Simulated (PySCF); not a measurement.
# C₅H₈FNO: runs on many settings

Which settings matter for C₅H₈FNO (`O=C1NCC[C@@H]1CF`)?

Computed with PySCF 2.14.0, with density-fitted response routines of our own, on a single molecule, in the gas phase or a continuum. Atoms count from 0, in the outputs and in this text.

## (1) Starting geometry

16 atoms, charge 0, multiplicity 1; geometry from: GFN2-xTB.

Bonds of the start (Å): O0–C1 1.21, C1–N2 1.35, N2–C3 1.44, C3–C4 1.53, C4–C5 1.53, C5–C6 1.52, C6–F7 1.37, C5–C1 1.53, N2–H8 1.01, C3–H9 1.09, C3–H10 1.10, C4–H11 1.09, C4–H12 1.09, C5–H13 1.10, C6–H14 1.09, C6–H15 1.09.

## (2) NMR shieldings: PBE0/pcSseg-1

Job settings and geometry (Å):

```
{"job": {"kind": "nmr", "xc": "PBE0", "basis": "pcSseg-1"}, "charge": 0, "multiplicity": 1}
O      0.041159     2.428979     0.339216
C     -0.302176     1.285851     0.159701
N     -1.490560     0.748618     0.493819
C     -1.656599    -0.641539     0.141846
C     -0.214686    -1.108823    -0.093851
C      0.525846     0.171734    -0.488550
C      1.977665     0.242209    -0.044956
F      2.742704    -0.652270    -0.755353
H     -2.241324     1.303749     0.870295
H     -2.146766    -1.191108     0.948553
H     -2.263262    -0.741754    -0.767274
H      0.204632    -1.502068     0.833289
H     -0.149822    -1.882266    -0.855455
H      0.490788     0.323974    -1.572868
H      2.089617    -0.016260     1.012976
H      2.385186     1.239918    -0.232799
```

Method: GIAO PBE0/pcSseg-1 NMR shielding, non-relativistic, gas phase.

On the command line:

```
> OMP_NUM_THREADS=1 python probes_run.py task.json out
```

One launch serves the whole session: the jobs run in the order shown.

What it wrote:

```text
coarse grid: 13624 points
cycle   1  E = -424.4547020752  dE =  1.328e+00  |g| = 9.048e-01  |ddm| = 3.539e+00
cycle   2  E = -423.9918943098  dE =  4.628e-01  |g| = 1.800e+00  |ddm| = 2.500e+00
cycle   3  E = -424.5993219377  dE = -6.074e-01  |g| = 2.358e-01  |ddm| = 1.892e+00
cycle   4  E = -424.6092781063  dE = -9.956e-03  |g| = 8.671e-02  |ddm| = 2.269e-01
cycle   5  E = -424.6105290699  dE = -1.251e-03  |g| = 2.025e-02  |ddm| = 6.411e-02
cycle   6  E = -424.6106144059  dE = -8.534e-05  |g| = 6.325e-03  |ddm| = 2.193e-02
cycle   7  E = -424.6106225734  dE = -8.167e-06  |g| = 1.276e-03  |ddm| = 5.540e-03
final grid: 132824 points
cycle   8  E = -424.6738866246  dE = -2.942e-05  |g| = 1.366e-02  |ddm| = 2.987e-02
cycle   9  E = -424.6737918164  dE =  9.481e-05  |g| = 2.624e-02  |ddm| = 3.030e-02
cycle  10  E = -424.6739231577  dE = -1.313e-04  |g| = 2.428e-03  |ddm| = 2.110e-02
cycle  11  E = -424.6739243970  dE = -1.239e-06  |g| = 3.380e-04  |ddm| = 1.933e-03
cycle  12  E = -424.6739244123  dE = -1.530e-08  |g| = 1.619e-04  |ddm| = 3.913e-04
cycle  13  E = -424.6739244163  dE = -4.033e-09  |g| = 3.410e-05  |ddm| = 1.264e-04
cycle  14  E = -424.6739244166  dE = -2.068e-10  |g| = 1.018e-05  |ddm| = 3.564e-05
converged SCF energy = -424.6739244166

GIAO shielding tensors (ppm)
atom      isotropic    diamagn.    paramagn.     s11        s22        s33       span
  0 O      -54.057     399.002    -453.059   -342.052   -183.227    363.109    705.161
  1 C       12.615     246.585    -233.969    -73.698     42.278     69.266    142.965
  2 N      139.799     329.204    -189.406     35.919    142.440    241.036    205.117
  3 C      144.244     245.086    -100.842    127.227    136.764    168.739     41.512
  4 C      155.068     247.453     -92.385    136.978    157.023    171.203     34.224
  5 C      142.122     252.868    -110.746    126.673    138.458    161.234     34.562
  6 C       95.699     240.894    -145.195     61.684     81.445    143.968     82.285
  7 F      425.964     471.226     -45.262    379.721    432.521    465.648     85.927
  8 H       27.470      31.706      -4.236     22.247     24.396     35.766     13.519
  9 H       28.319      28.667      -0.348     24.194     26.117     34.646     10.452
 10 H       28.201      28.922      -0.721     23.521     26.334     34.749     11.228
 11 H       29.804      30.934      -1.130     24.789     29.148     35.475     10.686
 12 H       29.215      30.047      -0.832     25.072     27.602     34.970      9.898
 13 H       29.041      31.187      -2.146     26.367     27.535     33.222      6.855
 14 H       27.258      28.949      -1.690     23.224     28.665     29.886      6.662
 15 H       26.365      28.282      -1.916     21.672     27.852     29.572      7.900
```

Run time: 47 s. Hardware: 1 thread of Intel Xeon at 2.70GHz, shared host; peak memory 0.79 GiB.

The references, computed at this level on geometries of the same kind, shield at (ppm): 1H TMS 31.72, 13C TMS 186.9, 19F CFCl3 170.9, 15N NH3 267.7, 17O H2O 336.1. Their shielding less the atom's gives the shift. The references are single molecules in the gas phase, so shifts against H2O, NH3, PH3, H3PO4 or CFCl3 are not on the usual liquid scales and can be off by tens of ppm.

```
atoms                            environment  σ (ppm)  δ (ppm)  δ scaled to CDCl3
   C1                  amide carbonyl carbon     12.6    174.3              168.2
   C6                    sp3 CH2 bonded to F     95.7     91.2               87.1
   C5                 sp3 CH α to a carbonyl    142.1     44.8               41.8
   C3                    sp3 CH2 bonded to N    144.2     42.7               39.7
   C4                      sp3 CH2 in a ring    155.1     31.9               29.2
  H15     hydrogen on an sp3 CH2 bonded to F    26.37     5.35               5.15
  H14     hydrogen on an sp3 CH2 bonded to F    27.26     4.46               4.31
   H8     hydrogen on an amide-type nitrogen    27.47     4.25                  –
  H10     hydrogen on an sp3 CH2 bonded to N    28.20     3.52               3.42
   H9     hydrogen on an sp3 CH2 bonded to N    28.32     3.40               3.31
  H13  hydrogen on an sp3 CH α to a carbonyl    29.04     2.68               2.63
  H12       hydrogen on an sp3 CH2 in a ring    29.21     2.50               2.46
  H11       hydrogen on an sp3 CH2 in a ring    29.80     1.91               1.91
   O0             amide-type carbonyl oxygen    -54.1    390.1                  –
   N2                    amide-type nitrogen    139.8    127.9                  –
   F7              fluorine on an sp3 carbon    426.0   -255.0                  –
```

The scaled column applies a straight-line fit of computed shieldings to shifts measured in CDCl3, and one for carbons that bear F (root-mean-square error 0.16 ppm for H, 1.9 ppm for C).

The run also stored atomic charges by several schemes (e):

```
atoms  Mulliken    IAO  Hirshfeld  ESP fit
   O0     -0.42  -0.50      -0.30    -0.54
   C1      0.52   0.43       0.17     0.44
   N2     -0.51  -0.35      -0.10    -0.42
   C3      0.03  -0.15      -0.01    -0.03
   C4     -0.17  -0.27      -0.07    -0.21
   C5     -0.47  -0.18      -0.04     0.08
   C6      0.27   0.05       0.03    -0.01
   F7     -0.34  -0.33      -0.13    -0.24
```

Mayer bond orders: O0–C1 1.96, C1–N2 1.17, N2–C3 0.93, C3–C4 1.02, C4–C5 0.98, C5–C6 1.02, C6–F7 0.88, C5–C1 0.88.

Ring of atoms C1, N2, C3, C4, C5: NICS(0) -5.5, NICS(1) -3.1, NICS(1)zz -3.2 ppm (means of both faces).

Orbitals, density, ELF and potential are computed afterwards from the orbital file.

Frontier orbitals at PBE0/pcSseg-1, with the share of their density that lies nearest to each atom:

| orbital | energy (eV) | lies on |
| --- | --- | --- |
| HOMO | -7.39 | O0 65 %; N2 10 %; C5 9 % |
| LUMO | 0.68 | C1 37 %; O0 21 %; H13 12 % |

ELF in a plane through or near 9 of the atoms.

Values, 10 rows by 14 columns:
```
0.00 0.00 0.00 0.00 0.00 0.00 0.00 0.00 0.00 0.00 0.00 0.00 0.00 0.00
0.00 0.00 0.00 0.00 0.00 0.01 0.10 0.16 0.02 0.00 0.00 0.00 0.00 0.00
0.00 0.00 0.00 0.00 0.03 0.66 0.87 0.90 0.34 0.03 0.16 0.00 0.00 0.00
0.00 0.00 0.09 0.92 0.15 0.23 0.71 0.67 0.33 0.93 0.97 0.30 0.00 0.00
0.00 0.00 0.45 0.99 0.96 0.31 0.71 0.53 0.68 0.53 0.24 0.01 0.00 0.00
0.00 0.00 0.14 0.29 0.23 0.87 0.50 0.63 0.57 0.42 0.56 0.11 0.00 0.00
0.00 0.00 0.50 0.86 0.75 0.03 0.27 0.23 0.59 0.31 0.37 0.08 0.00 0.00
0.00 0.00 0.02 0.16 0.13 0.00 0.19 0.85 0.56 0.01 0.00 0.00 0.00 0.00
0.00 0.00 0.00 0.00 0.00 0.00 0.00 0.05 0.01 0.00 0.00 0.00 0.00 0.00
0.00 0.00 0.00 0.00 0.00 0.00 0.00 0.00 0.00 0.00 0.00 0.00 0.00 0.00
```
The map spans 10.6 Å across and 10.1 Å up, centred on the molecule. Atoms in the plane (x, y in Å): O0 (-0.3, 2.4), C1 (0.2, 1.3), N2 (1.4, 1.0), C3 (1.7, -0.4), C4 (0.3, -1.1), C6 (-2.0, 0.0), F7 (-2.7, -1.1), H8 (2.1, 1.7), H15 (-2.5, 0.9).

On the surface of density 0.002 e/bohr³ the electrostatic potential runs from -1.91 V near O0 to 1.87 V near H8.

## (3) TDDFT and polarisability: PBE0/def2-SVPD

Settings changed since step 2:

```diff
@@ -1,2 +1,2 @@
-{"job": {"kind": "nmr", "xc": "PBE0", "basis": "pcSseg-1"}, "charge": 0, "multiplicity": 1}
+{"job": {"kind": "uv", "xc": "PBE0", "basis": "def2-SVPD", "nstates": 6, "ntriplets": 2}, "charge": 0, "multiplicity": 1}
 O      0.041159     2.428979     0.339216
```

Level: TDDFT PBE0/def2-SVPD, vertical, gas phase, core orbitals frozen in the response.

What it wrote:

```text
coarse grid: 13624 points
cycle   1  E = -424.2256119117  dE =  1.254e+00  |g| = 8.578e-01  |ddm| = 6.364e+00
cycle   2  E = -423.7562864362  dE =  4.693e-01  |g| = 1.766e+00  |ddm| = 3.256e+00
cycle   3  E = -424.3652508305  dE = -6.090e-01  |g| = 2.116e-01  |ddm| = 2.495e+00
cycle   4  E = -424.3733320281  dE = -8.081e-03  |g| = 8.712e-02  |ddm| = 3.876e-01
cycle   5  E = -424.3747234217  dE = -1.391e-03  |g| = 1.854e-02  |ddm| = 1.349e-01
cycle   6  E = -424.3747951802  dE = -7.176e-05  |g| = 6.035e-03  |ddm| = 4.376e-02
cycle   7  E = -424.3748030202  dE = -7.840e-06  |g| = 9.531e-04  |ddm| = 1.316e-02
final grid: 132824 points
cycle   8  E = -424.4372638157  dE = -3.378e-05  |g| = 1.272e-02  |ddm| = 1.627e-01
cycle   9  E = -424.4371780141  dE =  8.580e-05  |g| = 2.443e-02  |ddm| = 4.855e-02
cycle  10  E = -424.4372968605  dE = -1.188e-04  |g| = 2.323e-03  |ddm| = 3.192e-02
cycle  11  E = -424.4372980254  dE = -1.165e-06  |g| = 3.344e-04  |ddm| = 3.271e-03
cycle  12  E = -424.4372980421  dE = -1.672e-08  |g| = 1.572e-04  |ddm| = 8.818e-04
cycle  13  E = -424.4372980463  dE = -4.140e-09  |g| = 3.589e-05  |ddm| = 2.070e-04
cycle  14  E = -424.4372980465  dE = -2.442e-10  |g| = 9.759e-06  |ddm| = 1.071e-04
converged SCF energy = -424.4372980465

Static polarisability (au): isotropic 68.131, principal 54.590 71.035 78.768

Singlet excitations
state   eV       nm        f      main configurations
  1   5.7656    215.0   0.00019   H->L 0.50, H->L+1 0.39
  2   6.8094    182.1   0.00303   H-1->L 0.32, H->L 0.27, H->L+1 0.25
  3   6.9858    177.5   0.01111   H-1->L+1 0.42, H->L 0.20, H->L+1 0.16
  4   7.2621    170.7   0.15014   H-1->L 0.40, H-1->L+1 0.37, H->L+1 0.13
  5   7.6470    162.1   0.02501   H->L+3 0.76
  6   7.7252    160.5   0.00118   H->L+2 0.63, H-1->L+3 0.10

Triplet excitations (Tamm-Dancoff, eV): 5.2675 5.4433
```

Run time: 66 s. Hardware: 1 thread of Intel Xeon at 2.70GHz, shared host; peak memory 0.89 GiB.

The orbitals next to the gap, with their largest atomic shares:

```csv
orbital,eV,atoms
HOMO−3,-9.55,"F7 21 %, C5 18 %, C6 16 %"
HOMO−2,-9.47,"F7 30 %, C6 22 %, H15 14 %"
HOMO−1,-7.71,"N2 38 %, O0 32 %, C3 8 %"
HOMO,-7.49,"O0 61 %, C1 10 %, N2 10 %"
LUMO,0.36,"C1 20 %, O0 13 %, C3 10 %"
LUMO+1,0.53,"C1 19 %, C3 15 %, O0 14 %"
LUMO+2,1.16,"C6 16 %, H11 14 %, H14 12 %"
```

With each of the 6 states as a Gaussian band of 0.4 eV half-width at 1/e, the curve within the window shown has maxima at 170 nm (ε 6,800) L/(mol cm). Beyond the last state computed it falls off for lack of states. The curve at chosen wavelengths:

```tsv
nm	ε (L/mol/cm)
154	602
157	1375
161	3147
164	4836
168	6567
171	6741
174	5863
178	3860
181	2432
185	1122
188	573
191	275
195	97
198	43
202	16
205	10
208	8
212	8
215	8
219	7
222	6
225	5
229	3
232	2
236	1
239	1
```

Leading natural transition orbitals of singlet state 4: the hole lies on N2 45 %; O0 25 %; H10 10 %; the particle on C1 35 %; O0 20 %; H13 12 %.

Leading natural transition orbitals of singlet state 1: the hole lies on O0 73 %; C5 9 %; N2 6 %; the particle on C1 44 %; O0 24 %; N2 11 %.

Ground-state properties from the same run:

```csv
property,computed
dipole moment (D),4.15
polarisability (Å³),10.10
HOMO–LUMO gap (eV),7.86
−ε(HOMO) (eV),7.49
```

(Part 1 of 2 ends here.)
